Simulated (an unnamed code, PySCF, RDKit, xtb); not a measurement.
# GeSiH2F: a search for the lowest isomer, part 2 of 2

Given the formula GeSiH2F (odd number of electrons) and nothing else, which arrangement of the atoms is the most stable in the gas at 298.15 K, and what are its properties?

xtb, the unnamed code and PySCF; isolated molecules.

### Step 13. Density, orbitals and dipole (PBE0/def2-TZVPD)

input.yaml reads:

```yaml
basis:
  gaussian:
    orbitals: def2-TZVPD
crystal:
  periodic: [false, false, false]
  atoms:
    - {symbol: F, position_ang: [-2.084267, -3.156025, 1.892934]}
    - {symbol: Ge, position_ang: [-4.117839, -2.611929, -0.947845]}
    - {symbol: Si, position_ang: [-2.144679, -2.657313, 0.353533]}
    - {symbol: H, position_ang: [-0.726474, -2.277167, 0.044330]}
    - {symbol: H, position_ang: [-3.069773, -2.043781, -2.042361]}
magnetization:
  spin_polarized: true
  initial_magnetization: 1
hamiltonian:
  xc: pbe0
output: {forces: true, orbitals: {seedname: orbitals}}
```

The run is started by

```
$ dft run input.yaml --threads 1 --pin off --max-ram 2610MiB --events-out events.jsonl --progress --plain --runs-dir runs
```

The log of the run, cut to the lines that bear on the results:

```text
Warning: RAYON_NUM_THREADS=1 ignored (pool sized by the plan → 1); use --threads N
Functional definition: PBE0
  name "PBE0"
[...]
1021 factors; their error is unknown
[...]
mean field -67133.50081508 eV, -2467.1106502331 hartree, gradient 6.6e-5 eV, S^2 0.755981; 0 other end points of the search recorded, 0 dependent functions left out
[...]
reference -67133.50084882 eV, -2467.1106514728 hartree; 29, 28 occupied and 126, 127 virtual orbitals, 1021 factors
Total energy: -67133.50084882 eV, -2467.1106514728 hartree
Atom 0 at    -2.084267    -3.156025     1.892934 Å, force    -0.002286     0.178960    -0.540974 eV/Å
Atom 1 at    -4.117839    -2.611929    -0.947845 Å, force     0.334036     0.038887     0.079891 eV/Å
Atom 2 at    -2.144679    -2.657313     0.353533 Å, force    -0.179585    -0.098343     0.190574 eV/Å
Atom 3 at    -0.726474    -2.277167     0.044330 Å, force    -0.089865    -0.042981     0.076555 eV/Å
Atom 4 at    -3.069773    -2.043781    -2.042361 Å, force    -0.062301    -0.076523     0.193954 eV/Å
Dipole moment:     0.118653     0.060729    -0.113089 e Å
```

It took 5.7 s on 1 thread of Intel Xeon 6975P-C (Granite Rapids), shared host.

### Step 14. Frequencies after a tight-binding relaxation (GFN2-xTB)

start.xyz reads:

```xyz
5
c035b
F     -2.084267    -3.156025     1.892934
Ge    -4.117839    -2.611929    -0.947845
Si    -2.144679    -2.657313     0.353533
H     -0.726474    -2.277167     0.044330
H     -3.069773    -2.043781    -2.042361
```

The run is started by

```
$ xtb start.xyz --gfn 2 --ohess tight --uhf 1
```

The log of the run, cut to the lines that bear on the results:

```text
* xtb version 6.7.1
[...]
          :  # basis functions                  26          :
[...]
          :  # electrons                        17          :
[...]
          :  Hamiltonian                  GFN2-xTB          :
[...]
          :  net charge                          0          :
          :  unpaired electrons                  1          :
[...]
   *** convergence criteria satisfied after 15 iterations ***
[...]
   *** GEOMETRY OPTIMIZATION CONVERGED AFTER 11 ITERATIONS ***
[...]
   *** convergence criteria satisfied after 3 iterations ***
[...]
         ::                     SUMMARY                     ::
         :::::::::::::::::::::::::::::::::::::::::::::::::::::
         :: total energy              -9.432179336650 Eh    ::
         :: gradient norm              0.000028600967 Eh/a0 ::
         :: HOMO-LUMO gap              1.752570556557 eV    ::
         ::.................................................::
         :: SCC energy                -9.460340045601 Eh    ::
         :: -> isotropic ES            0.017884560116 Eh    ::
         :: -> anisotropic ES          0.000434755450 Eh    ::
         :: -> anisotropic XC         -0.005059329671 Eh    ::
         :: -> dispersion             -0.002959187769 Eh    ::
         :: repulsion energy           0.028160708951 Eh    ::
         :: add. restraining           0.000000000000 Eh    ::
         :: total charge               0.000000000000 e     ::
         :::::::::::::::::::::::::::::::::::::::::::::::::::::
[...]
         9        1.0000           -0.2974271              -8.0934 (HOMO)
        10                         -0.2330213              -6.3408 (LUMO)
[...]
     #   Z          covCN         q      C6AA      α(0)
     1   9 F        0.704    -0.312    12.473     4.170
     2  32 Ge       1.839     0.078   255.579    33.402
     3  14 Si       2.567     0.438   178.107    29.281
     4   1 H        0.917    -0.050     4.102     3.168
     5   1 H        0.893    -0.153     7.870     4.390
[...]
          | TOTAL ENERGY               -9.432179336605 Eh   |
          | TOTAL ENTHALPY             -9.410318082464 Eh   |
          | TOTAL FREE ENERGY          -9.445306869936 Eh   |
          | GRADIENT NORM               0.000028647491 Eh/α |
[...]
```

### Step 15. Electronic excitations (TD-PBE0/def2-SVPD)

input.py reads:

```python
from pyscf import gto, dft, tdscf

mol = gto.Mole()
mol.atom = [
    ('F', (-2.084267, -3.156025, 1.892934)),
    ('Ge', (-4.117839, -2.611929, -0.947845)),
    ('Si', (-2.144679, -2.657313, 0.353533)),
    ('H', (-0.726474, -2.277167, 0.044330)),
    ('H', (-3.069773, -2.043781, -2.042361)),
]
mol.verbose = 3
mol.charge = 0
mol.basis = 'def2-svpd'
mol.max_memory = 1860
mol.spin = 1
mol.build()

mf = dft.UKS(mol, xc='pbe0')
mf = mf.density_fit(auxbasis='def2-universal-jkfit')
mf.grids.level = 2
mf.max_cycle = 100
mf.kernel()
if not mf.converged:
    mf = mf.newton().run(mf.mo_coeff, mf.mo_occ)

etot = mf.e_tot
print('E(%s) = %.9f' % ('PBE0', etot))

td = tdscf.TDA(mf)
td.nstates = 5
td.kernel()
td.analyze()
roots = td.e * 27.211386
osc = td.oscillator_strength()
print('state   eV      nm      f')
for i, (w, f) in enumerate(zip(roots, osc), 1):
    print('%3d %9.4f %8.1f %9.5f' % (i, w, 1239.842 / w, f))
```

The run is started by

```
$ OMP_NUM_THREADS=1 python input.py
```

The log of the run:

```text
WARN: HOMO -0.179501424219883 >= LUMO -0.179501424219883

converged SCF energy = -2466.62777341597  <S^2> = 0.75529771  2S+1 = 2.0052907
E(PBE0) = -2466.627773416
Excitation energies (eV)
[1.83125935 2.99343807 3.01350032 3.4870287  3.99987516]

** Excitation energies and oscillator strengths **
state   eV      nm      f
  1    1.8313    677.0   0.00082
  2    2.9934    414.2   0.00010
  3    3.0135    411.4   0.09095
  4    3.4870    355.6   0.00735
  5    3.9999    310.0   0.01950
```

The roots found:

```csv
excited state,energy (eV),strength
1,1.831,0.0008
2,2.993,0.0001
3,3.014,0.0910
4,3.487,0.0073
5,4.000,0.0195
```

### Step 16. The cation at the same geometry (PBE0/def2-TZVPD)

input.yaml reads:

```yaml
basis:
  gaussian: {orbitals: def2-TZVPD}
crystal:
  periodic: [false, false, false]
  atoms:
    - symbol: F
      position_ang: [-2.084267, -3.156025, 1.892934]
    - symbol: Ge
      position_ang: [-4.117839, -2.611929, -0.947845]
    - symbol: Si
      position_ang: [-2.144679, -2.657313, 0.353533]
    - symbol: H
      position_ang: [-0.726474, -2.277167, 0.044330]
    - symbol: H
      position_ang: [-3.069773, -2.043781, -2.042361]
total_charge: 1
hamiltonian: {xc: pbe0}
```

The run is started by

```
$ dft run input.yaml --threads 1 --pin off --max-ram 2610MiB --events-out events.jsonl --progress --plain --runs-dir runs
```

The log of the run:

```text
Warning: RAYON_NUM_THREADS=1 ignored (pool sized by the plan → 1); use --threads N
[... 2 set-up lines as earlier in the session ...]
  parameter a = 0.25
  parameter kappa = 0.804
  parameter beta = 0.06672455060314922
  exchange = (1 - a)*pbe_x(kappa = kappa, mu = beta*pi^2/3) + a*exact_x
  correlation = pbe_c(beta = beta)
1021 factors; their error is unknown
mean field evaluation 1: about -67116.1485 eV, gradient 7.7e1 eV
mean field evaluation 2: about -66972.7503 eV, gradient 2.3e2 eV
mean field evaluation 4: about -67124.8482 eV, gradient 5.5e0 eV
mean field evaluation 8: about -67124.9217 eV, gradient 1.5e-1 eV
mean field evaluation 16: about -67125.1661 eV, gradient 3.0e-5 eV
mean field -67125.16606913 eV, -2466.8043539687 hartree, gradient 3.0e-5 eV, S^2 0.000000; 0 other end points of the search recorded, 0 dependent functions left out
reference -67125.16610124 eV, -2466.8043551488 hartree; 28, 28 occupied and 127, 127 virtual orbitals, 1021 factors
Total energy: -67125.16610124 eV, -2466.8043551488 hartree
```

Run time: 2.4 s. Hardware: 1 thread of Intel Xeon 6975P-C (Granite Rapids), shared host.

Difference from the parent: 8.33 eV. Only this spin of the product was run; a higher spin can lie lower.

### Step 17. The anion at the same geometry (PBE0/def2-TZVPD)

Edit input.yaml of step 16 so:

```diff
@@ -1,3 +1 @@
-basis:
-  gaussian: {orbitals: def2-TZVPD}
 crystal:
@@ -15,3 +13,9 @@
       position_ang: [-3.069773, -2.043781, -2.042361]
-total_charge: 1
-hamiltonian: {xc: pbe0}
+basis:
+  gaussian:
+    orbitals: def2-TZVPD
+total_charge: -1
+hamiltonian:
+  xc: pbe0
+scf:
+  lower_state_search: "off"
```

The run is started by

```
$ dft run input.yaml --threads 1 --pin off --max-ram 2610MiB --events-out events.jsonl --progress --plain --runs-dir runs
```

The log of the run, cut to the lines that bear on the results:

```text
Warning: RAYON_NUM_THREADS=1 ignored (pool sized by the plan → 1); use --threads N
[... 2 set-up lines as earlier in the session ...]
[...]
1021 factors; their error is unknown
[...]
mean field -67135.31081405 eV, -2467.1771664681 hartree, gradient 1.3e-6 eV, S^2 0.000000; 0 other end points of the search recorded, 0 dependent functions left out
reference -67135.31084821 eV, -2467.1771677235 hartree; 29, 29 occupied and 126, 126 virtual orbitals, 1021 factors
Total energy: -67135.31084821 eV, -2467.1771677235 hartree
Checks for a lower state left out: stability, starts, cluster_reference, orbital_swaps, neighbouring_geometries, increment
```

It took 1.6 s on 1 thread of Intel Xeon 6975P-C (Granite Rapids), shared host.

Parent less the species with the added electron: 1.81 eV.

### Step 18. The quartet at the same geometry (PBE0/def2-TZVPD)

input.yaml reads:

```yaml
crystal:
  periodic: [false, false, false]
  atoms:
    - {symbol: F, position_ang: [-2.084267, -3.156025, 1.892934]}
    - {symbol: Ge, position_ang: [-4.117839, -2.611929, -0.947845]}
    - {symbol: Si, position_ang: [-2.144679, -2.657313, 0.353533]}
    - {symbol: H, position_ang: [-0.726474, -2.277167, 0.044330]}
    - {symbol: H, position_ang: [-3.069773, -2.043781, -2.042361]}
basis:
  gaussian:
    orbitals: def2-TZVPD
magnetization:
  spin_polarized: true
  initial_magnetization: 3
hamiltonian:
  xc: pbe0
```

The run is started by

```
$ dft run input.yaml --threads 1 --pin off --max-ram 2610MiB --events-out events.jsonl --progress --plain --runs-dir runs
```

The log of the run, cut to the lines that bear on the results:

```text
Warning: RAYON_NUM_THREADS=1 ignored (pool sized by the plan → 1); use --threads N
[... 7 set-up lines as earlier in the session ...]
1021 factors; their error is unknown
mean field evaluation 1: about -67128.2513 eV, gradient 2.5e1 eV
mean field evaluation 2: about -67123.2573 eV, gradient 4.6e1 eV
mean field evaluation 4: about -67130.2847 eV, gradient 2.3e0 eV
mean field evaluation 8: about -67130.3101 eV, gradient 8.4e-2 eV
mean field evaluation 16: about -67130.5560 eV, gradient 7.5e-5 eV
mean field -67130.55595161 eV, -2467.0024284964 hartree, gradient 7.5e-5 eV, S^2 3.761213; 2 other end points of the search recorded, 0 dependent functions left out
reference -67130.55598820 eV, -2467.0024298413 hartree; 30, 27 occupied and 125, 128 virtual orbitals, 1021 factors
Total energy: -67130.55598820 eV, -2467.0024298413 hartree
```

Run time: 5.4 s. Hardware: 1 thread of Intel Xeon 6975P-C (Granite Rapids), shared host.

It lies 2.94 eV above the doublet.

### Step 19. Stability of the SCF solution (PBE0/def2-SVP)

calc.py reads:

```python
from pyscf import gto, dft

mol = gto.Mole()
mol.atom = '''
F   -2.084267  -3.156025   1.892934
Ge  -4.117839  -2.611929  -0.947845
Si  -2.144679  -2.657313   0.353533
H   -0.726474  -2.277167   0.044330
H   -3.069773  -2.043781  -2.042361
'''
mol.verbose = 3
mol.max_memory = 1860
mol.spin = 1
mol.basis = 'def2-svp'
mol.build()

ks = dft.UKS(mol, xc='pbe0')
ks = ks.density_fit(auxbasis='def2-universal-jkfit')
ks.grids.level = 3
ks.max_cycle = 100
ks.kernel()
if not ks.converged:
    ks = ks.newton().run(ks.mo_coeff, ks.mo_occ)

e_final = ks.e_tot
print('E = %.10f Eh' % e_final)
mo_i, mo_e, stable_i, stable_e = ks.stability(internal=True, external=True, return_status=True)
print('stable: internal', stable_i, 'external', stable_e)
```

The run is started by

```
$ OMP_NUM_THREADS=1 python calc.py
```

The log of the run:

```text
WARN: HOMO -0.179317732805199 >= LUMO -0.179317732805199

converged SCF energy = -2466.61375249597  <S^2> = 0.75446748  2S+1 = 2.0044625
E = -2466.6137524960 Eh
<class 'pyscf.df.df_jk.DFUKS'> wavefunction is stable in the internal stability analysis
<class 'pyscf.df.df_jk.DFUKS'> wavefunction is stable in the real -> complex stability analysis
<class 'pyscf.df.df_jk.DFUKS'> wavefunction has an UHF/UKS -> GHF/GKS instability
stable: internal True external False
```

The stability test raises a flag; for an open shell a flag towards a general spinor solution can be the free rotation of the spin.

### Step 20. Results

What follows sums up all 2 parts.

| quantity | value |
| --- | --- |
| lowest structure found | [F][SiH][GeH] ‡, doublet, Cs |
| next finalist | [F][SiH][GeH] ‡, doublet, 0.6 kcal/mol higher in G |
| share at equilibrium, among the finalists | 72.6 % |
| funnel | 14 starts, 6 minima at GFN2-xTB, 5 screening runs, 4 relaxed, 3 ranked |
| harmonic wavenumbers, lowest and highest (B3LYP/6-31G*) | 162 and 2178 cm⁻¹ |
| rotational constants, same geometry | 0.8629, 0.06953, 0.06435 cm⁻¹ |
| dipole moment (PBE0/def2-TZVPD) | 0.84 D |
| HOMO energy (highest over α and β) (PBE0/def2-TZVPD) | -6.33 eV |
| LUMO energy (lowest over α and β) (PBE0/def2-TZVPD) | -3.58 eV |
| lowest excitation (TD-PBE0/def2-SVPD) | 1.83 eV (f = 0.001) |
| strongest of the states computed, same level | 3.01 eV (f = 0.091) |
| vertical ionisation energy (to the singlet cation) | 8.33 eV |
| vertical electron affinity | 1.81 eV |
| vertical quartet less doublet | +2.94 eV |

What this shows: `[F][SiH][GeH]` ‡ comes out lowest. The next finalist is drawn with the same bonds. At 0.6 kcal/mol the two aren't resolved. r2SCAN-D4/def2-SVP, B3LYP/6-31G*, HF/def2-SVP and MP2/def2-SVP already put its bonding pattern lowest among the structures in one piece; GFN2-xTB favours the doublet [F][Ge][SiH2] ‡ (c929a, not a finalist); HF/STO-3G favours the doublet [F][Si][GeH2] ‡. The stability test raises a flag; for an open shell a flag towards a general spinor solution can be the free rotation of the spin. Lowest found is not proven lowest: the search is finite, and each finalist counts with one conformer.

‡ marks the bonded skeleton alone, with all bonds drawn single: no Lewis structure was assigned that passes a check against the bond lengths.
